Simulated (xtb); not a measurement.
# doublet MnO3F−, step by step

Aim: a structure relaxation (doublet MnO3F−, GFN1-xTB), then vibrational wavenumbers (doublet MnO3F−, GFN1-xTB) of FMnO3. 

The results are computed with xtb 6.7.1.

1 further run of the same task is left out (set aside as unsound or not needed).

## 1. Starting point

MnO3F−: 5 atoms, total charge -1, spin state doublet. SMILES of the parent species: `[O]=[Mn](=[O])(=[O])[F]`. Geometry: a GFN2-xTB relaxation, a rough one for these elements and not checked as a minimum. That shape belongs to the parent species and isn't relaxed for this state. The run starts from this shape.

Bond lengths: Mn1–O2 1.470 Å, Mn1–O3 1.470 Å, Mn1–O4 1.470 Å, Mn1–F5 1.596 Å. Angles: O2–Mn1–O3 109.7°, O2–Mn1–O4 109.7°, O2–Mn1–F5 109.1°, O3–Mn1–O4 109.7°, O3–Mn1–F5 109.3°, O4–Mn1–F5 109.3°.

## 2. A structure relaxation at GFN1-xTB (run 1)

The input, input.xyz:

```xyz
5

Mn     0.01370000     0.02334000     0.00911000
O      0.01993000     0.00155000     1.47858000
O      1.39528000     0.02748000    -0.49195000
O     -0.68879000     1.22386000    -0.46541000
F     -0.74012000    -1.27623000    -0.53033000
```

On the command line:

```
$ xtb input.xyz -c -1 --uhf 1 -o tight --gfn 1 > out.txt
```

Standard output:

```text
* xtb version 6.7.1
   ID    Z sym.   atoms
    1   25 Mn     1
    2    8 O      2-4
    3    9 F      5

           -------------------------------------------------
          |                Calculation Setup                |
           -------------------------------------------------

          program call               : xtb input.xyz -c -1 --uhf 1 -o tight --gfn 1
          coordinate file            : input.xyz
          omp threads                :                     1

           -------------------------------------------------
          |                 G F N 1 - x T B                 |
           -------------------------------------------------

      * Hamiltonian:
        H0-scaling (s, p, d)           1.850000    2.250000    2.000000
        zeta-weighting                 0.000000
      * Dispersion:
        s8                             2.400000
        a1                             0.630000
        a2                             5.000000
        s9                             0.000000
      * Repulsion:
        kExp                           1.500000
        rExp                           1.000000
      * Coulomb:
        alpha                          2.000000
        third order                    atomic
        anisotropic                    false
      * Halogen bond correction:
        rad-scale                      1.300000
        damping                        0.440000

          ...................................................
          :                      SETUP                      :
          :.................................................:
          :  # basis functions                  26          :
          :  # atomic orbitals                  25          :
          :  # shells                           11          :
          :  # electrons                        33          :
          :  # halogen bonds                     0          :
          :  max. iterations                   250          :
          :  Hamiltonian                  GFN1-xTB          :
          :  restarted?                      false          :
          :  GBSA solvation                  false          :
          :  PC potential                    false          :
          :  electronic temp.          300.0000000     K    :
          :  accuracy                    1.0000000          :
          :  -> integral cutoff          0.2500000E+02      :
          :  -> integral neglect         0.1000000E-07      :
          :  -> SCF convergence          0.1000000E-05 Eh   :
          :  -> wf. convergence          0.2000000E-04 e    :
          :  Broyden damping             0.4000000          :
          :  net charge                         -1          :
          :  unpaired electrons                  1          :
          ...................................................

 iter      E             dE          RMSdq      gap      omega  full diag
   1     -5.2403910 -0.524039E+01  0.343E+01    0.00       0.0  T
   2      1.2829655  0.652336E+01  0.372E+01    2.13       1.0  T
   3    -10.7031053 -0.119861E+02  0.224E+01    0.00       1.0  T
[... 18 lines of this table left out ...]
  22    -21.7982796 -0.934364E-11  0.679E-06    0.00    6584.0  T

   *** convergence criteria satisfied after 22 iterations ***

         #    Occupation            Energy/Eh            Energy/eV
      -------------------------------------------------------------
         1        2.0000           -0.6511862             -17.7197
       ...           ...                  ...                  ...
        11        2.0000           -0.3724139             -10.1339
        12        2.0000           -0.3644944              -9.9184
        13        2.0000           -0.3644500              -9.9172
[... 8 lines of this table left out ...]
        22                          0.4001905              10.8897
       ...                                ...                  ...
        25                          0.8322873              22.6477
      -------------------------------------------------------------
                  HL-Gap            0.0000176 Eh            0.0005 eV
             Fermi-level           -0.2341410 Eh           -6.3713 eV

 SCC (total)                   0 d,  0 h,  0 min,  0.005 sec
 SCC setup                      ...        0 min,  0.000 sec (  1.222%)
 Dispersion                     ...        0 min,  0.000 sec (  0.512%)
 classical contributions        ...        0 min,  0.000 sec (  0.107%)
 integral evaluation            ...        0 min,  0.001 sec ( 18.357%)
 iterations                     ...        0 min,  0.002 sec ( 52.096%)
 molecular gradient             ...        0 min,  0.001 sec ( 25.742%)
 printout                       ...        0 min,  0.000 sec (  1.720%)

[... 3 lines left out ...]
         :: total energy             -21.606160629340 Eh    ::
[... 31 lines left out ...]
          :   energy convergence         0.1000000E-05 Eh   :
          :   grad. convergence          0.8000000E-03 Eh/α :
[... 26 lines left out ...]
 * total energy  :   -21.6061606 Eh     change       -0.9130474E-12 Eh
[... 16 lines left out ...]
 * total energy  :   -21.6534919 Eh     change       -0.4733130E-01 Eh
[... 16 lines left out ...]
 * total energy  :   -21.6635759 Eh     change       -0.1008398E-01 Eh
[... 16 lines left out ...]
 * total energy  :   -21.6651638 Eh     change       -0.1587865E-02 Eh
[... 16 lines left out ...]
 * total energy  :   -21.6653355 Eh     change       -0.1717050E-03 Eh
[... 16 lines left out ...]
 * total energy  :   -21.6654414 Eh     change       -0.1059626E-03 Eh
[... 16 lines left out ...]
 * total energy  :   -21.6655438 Eh     change       -0.1023872E-03 Eh
[... 16 lines left out ...]
 * total energy  :   -21.6655842 Eh     change       -0.4033568E-04 Eh
[... 16 lines left out ...]
 * total energy  :   -21.6655970 Eh     change       -0.1287533E-04 Eh
[... 16 lines left out ...]
 * total energy  :   -21.6656048 Eh     change       -0.7751016E-05 Eh
[... 16 lines left out ...]
 * total energy  :   -21.6656107 Eh     change       -0.5920485E-05 Eh
[... 16 lines left out ...]
 * total energy  :   -21.6656126 Eh     change       -0.1889008E-05 Eh
[... 16 lines left out ...]
 * total energy  :   -21.6656159 Eh     change       -0.3312467E-05 Eh
[... 16 lines left out ...]
 * total energy  :   -21.6656197 Eh     change       -0.3776588E-05 Eh
[... 16 lines left out ...]
 * total energy  :   -21.6656259 Eh     change       -0.6233348E-05 Eh
[... 16 lines left out ...]
 * total energy  :   -21.6656361 Eh     change       -0.1016879E-04 Eh
[... 16 lines left out ...]
 * total energy  :   -21.6656524 Eh     change       -0.1630231E-04 Eh
[... 16 lines left out ...]
 * total energy  :   -21.6656779 Eh     change       -0.2546975E-04 Eh
[... 16 lines left out ...]
 * total energy  :   -21.6657162 Eh     change       -0.3832535E-04 Eh
[... 16 lines left out ...]
 * total energy  :   -21.6657709 Eh     change       -0.5469970E-04 Eh
[... 27 lines left out ...]
 * total energy  :   -21.6658437 Eh     change       -0.7277453E-04 Eh
[... 16 lines left out ...]
 * total energy  :   -21.6660249 Eh     change       -0.1812303E-03 Eh
[... 16 lines left out ...]
 * total energy  :   -21.6266902 Eh     change        0.3933465E-01 Eh
[... 16 lines left out ...]
 * total energy  :   -21.6646670 Eh     change       -0.3797673E-01 Eh
[... 16 lines left out ...]
 * total energy  :   -21.6664328 Eh     change       -0.1765801E-02 Eh
[... 16 lines left out ...]
 * total energy  :   -21.6667599 Eh     change       -0.3271476E-03 Eh
[... 16 lines left out ...]
 * total energy  :   -21.6668691 Eh     change       -0.1092131E-03 Eh
[... 16 lines left out ...]
 * total energy  :   -21.6671009 Eh     change       -0.2317550E-03 Eh
[... 16 lines left out ...]
 * total energy  :   -21.6671891 Eh     change       -0.8817638E-04 Eh
[... 16 lines left out ...]
 * total energy  :   -21.6673324 Eh     change       -0.1433722E-03 Eh
[... 16 lines left out ...]
 * total energy  :   -21.6673949 Eh     change       -0.6250700E-04 Eh
[... 16 lines left out ...]
 * total energy  :   -21.6674528 Eh     change       -0.5784421E-04 Eh
[... 18 lines left out ...]
 * total energy  :   -21.6674685 Eh     change       -0.1575395E-04 Eh
[... 16 lines left out ...]
 * total energy  :   -21.6675158 Eh     change       -0.4729099E-04 Eh
[... 16 lines left out ...]
 * total energy  :   -21.6675227 Eh     change       -0.6892929E-05 Eh
[... 16 lines left out ...]
 * total energy  :   -21.6675251 Eh     change       -0.2351324E-05 Eh
[... 16 lines left out ...]
 * total energy  :   -21.6675257 Eh     change       -0.6242722E-06 Eh
[... 4 lines left out ...]
   *** GEOMETRY OPTIMIZATION CONVERGED AFTER 37 ITERATIONS ***
[... 2 lines left out ...]
 total energy gain   :        -0.0613651 Eh      -38.5072 kcal/mol
[... 15 lines left out ...]
 final structure:
[... 25 lines left out ...]
          |                Final Singlepoint                |
[... 19 lines left out ...]
          :  -> SCF convergence          0.1000000E-05 Eh   :
          :  -> wf. convergence          0.2000000E-04 e    :
[... 5 lines left out ...]
 iter      E             dE          RMSdq      gap      omega  full diag
   1    -21.7441490 -0.217441E+02  0.138E-08    0.37       0.0  T
   2    -21.7441490  0.000000E+00  0.124E-07    0.37  100000.0  T
   3    -21.7441490 -0.177636E-13  0.125E-08    0.37  100000.0  T

   *** convergence criteria satisfied after 3 iterations ***

         #    Occupation            Energy/Eh            Energy/eV
      -------------------------------------------------------------
         1        2.0000           -0.6498104             -17.6822
       ...           ...                  ...                  ...
        11        2.0000           -0.3758749             -10.2281
        12        2.0000           -0.3707118             -10.0876
        13        2.0000           -0.3697459             -10.0613
[... 8 lines of this table left out ...]
        22                          0.3149440               8.5701
       ...                                ...                  ...
        25                          0.6359636              17.3055
      -------------------------------------------------------------
                  HL-Gap            0.0137728 Eh            0.3748 eV
             Fermi-level           -0.2773860 Eh           -7.5481 eV

 SCC (total)                   0 d,  0 h,  0 min,  0.002 sec
 SCC setup                      ...        0 min,  0.000 sec (  1.658%)
 Dispersion                     ...        0 min,  0.000 sec (  0.545%)
 classical contributions        ...        0 min,  0.000 sec (  0.196%)
 integral evaluation            ...        0 min,  0.001 sec ( 34.369%)
 iterations                     ...        0 min,  0.000 sec ( 12.854%)
 molecular gradient             ...        0 min,  0.001 sec ( 47.384%)
 printout                       ...        0 min,  0.000 sec (  2.562%)

         :::::::::::::::::::::::::::::::::::::::::::::::::::::
         ::                     SUMMARY                     ::
         :::::::::::::::::::::::::::::::::::::::::::::::::::::
         :: total energy             -21.667525697044 Eh    ::
         :: gradient norm              0.000512156186 Eh/a0 ::
         :: HOMO-LUMO gap              0.374777583862 eV    ::
         ::.................................................::
         :: SCC energy               -21.744149025706 Eh    ::
         :: -> electrostatic           0.219396184067 Eh    ::
         :: repulsion energy           0.077822513211 Eh    ::
         :: dispersion energy         -0.001199184549 Eh    ::
         :: halogen bond corr.         0.000000000000 Eh    ::
         :: add. restraining           0.000000000000 Eh    ::
         :: total charge              -1.000000000000 e     ::
         :::::::::::::::::::::::::::::::::::::::::::::::::::::

           -------------------------------------------------
          |                Property Printout                |
           -------------------------------------------------

    * Orbital Energies and Occupations

         #    Occupation            Energy/Eh            Energy/eV
      -------------------------------------------------------------
         1        2.0000           -0.6498104             -17.6822
       ...           ...                  ...                  ...
         5        2.0000           -0.4145481             -11.2804
         6        2.0000           -0.4127522             -11.2316
         7        2.0000           -0.4064237             -11.0594
[... 17 lines of this table left out ...]
        25                          0.6359636              17.3055
      -------------------------------------------------------------
                  HL-Gap            0.0137728 Eh            0.3748 eV
             Fermi-level           -0.2773860 Eh           -7.5481 eV

  Mulliken/CM5 charges         n(s)   n(p)   n(d)
     1      0.54259  1.19302   0.373  0.892  5.192
     2     -0.41666 -0.61328   1.822  4.595  0.000
     3     -0.43520 -0.60050   1.824  4.611  0.000
     4     -0.41671 -0.61328   1.822  4.595  0.000
     5     -0.27402 -0.36597   1.869  5.405  0.000

Wiberg/Mayer (AO) data.
largest (>0.10) Wiberg bond orders for each atom

 ---------------------------------------------------------------------------
     #   Z sym  total        # sym  WBO       # sym  WBO       # sym  WBO
 ---------------------------------------------------------------------------
     1  25      6.516 --     2      1.889     4      1.889     3      1.782
                             5      0.956
     2   8      2.394 --     1      1.889     4      0.206     3      0.204
     3   8      2.261 --     1      1.782     4      0.204     2      0.204
     4   8      2.394 --     1      1.889     2      0.206     3      0.204
     5   9      1.217 --     1      0.956
 ---------------------------------------------------------------------------

Topologies differ in total number of bonds
Writing topology from bond orders to xtbtopo.mol

 dipole moment from electron density (au)
     X       Y       Z
  -0.5728  -0.3258   0.0048  total (Debye):    1.675

           -------------------------------------------------
          |                Geometry Summary                 |
           -------------------------------------------------

      molecular mass/u    :      121.9346618
   center of mass at/Å    :       -0.0293294      -0.0006463       0.0103108
  moments of inertia/u·Å² :        0.1122479E+03   0.1169324E+03   0.1242769E+03
rotational constants/cm⁻¹ :        0.1501822E+00   0.1441656E+00   0.1356458E+00

 * 4 selected distances

     #   Z          #   Z                                           value/Å
     1  25          2   8                                         1.5685691 (min)
     1  25          3   8                                         1.6392985
     1  25          4   8                                         1.5686626
     1  25          5   9                                         1.7293066 (max)

 * 2 distinct bonds (by element types)

   Z      Z             #   av. dist./Å        max./Å        min./Å
   8 O   25 Mn          3     1.5921767     1.6392985     1.5685691
   9 F   25 Mn          1     1.7293066     1.7293066     1.7293066

optimized geometry written to: xtbopt.xyz

           -------------------------------------------------
          | TOTAL ENERGY              -21.667525697044 Eh   |
          | GRADIENT NORM               0.000512156186 Eh/α |
          | HOMO-LUMO GAP               0.374777583862 eV   |
           -------------------------------------------------

------------------------------------------------------------------------
------------------------------------------------------------------------
 total:
 * wall-time:     0 d,  0 h,  0 min,  0.123 sec
 *  cpu-time:     0 d,  0 h,  0 min,  0.123 sec
 * ratio c/w:     1.000 speedup
 SCF:
 * wall-time:     0 d,  0 h,  0 min,  0.005 sec
 *  cpu-time:     0 d,  0 h,  0 min,  0.005 sec
 * ratio c/w:     1.000 speedup
 ANC optimizer:
 * wall-time:     0 d,  0 h,  0 min,  0.114 sec
 *  cpu-time:     0 d,  0 h,  0 min,  0.114 sec
 * ratio c/w:     1.000 speedup
```

Standard error:

```text
normal termination of xtb
```

It took 0.14 s on 1 thread of Arm Neoverse V1, shared host.

The path in brief:

```tsv
step	energy from the first frame kept (eV)
0	0.0000
2	-1.5623
4	-1.6102
6	-1.6159
8	-1.6173
10	-1.6177
12	-1.6179
14	-1.6181
16	-1.6189
18	-1.6206
20	-1.6241
22	-0.5586
24	-1.6401
26	-1.6520
28	-1.6607
30	-1.6663
32	-1.6683
34	-1.6697
36	-1.6698
```

After the run. Bond lengths: Mn1–O2 1.569 Å, Mn1–O3 1.639 Å, Mn1–O4 1.569 Å, Mn1–F5 1.729 Å. Angles: O2–Mn1–O3 109.0°, O2–Mn1–O4 121.3°, O2–Mn1–F5 108.2°, O3–Mn1–O4 109.0°, O3–Mn1–F5 98.8°, O4–Mn1–F5 108.3°.

(Part 1 of 2 ends here.)
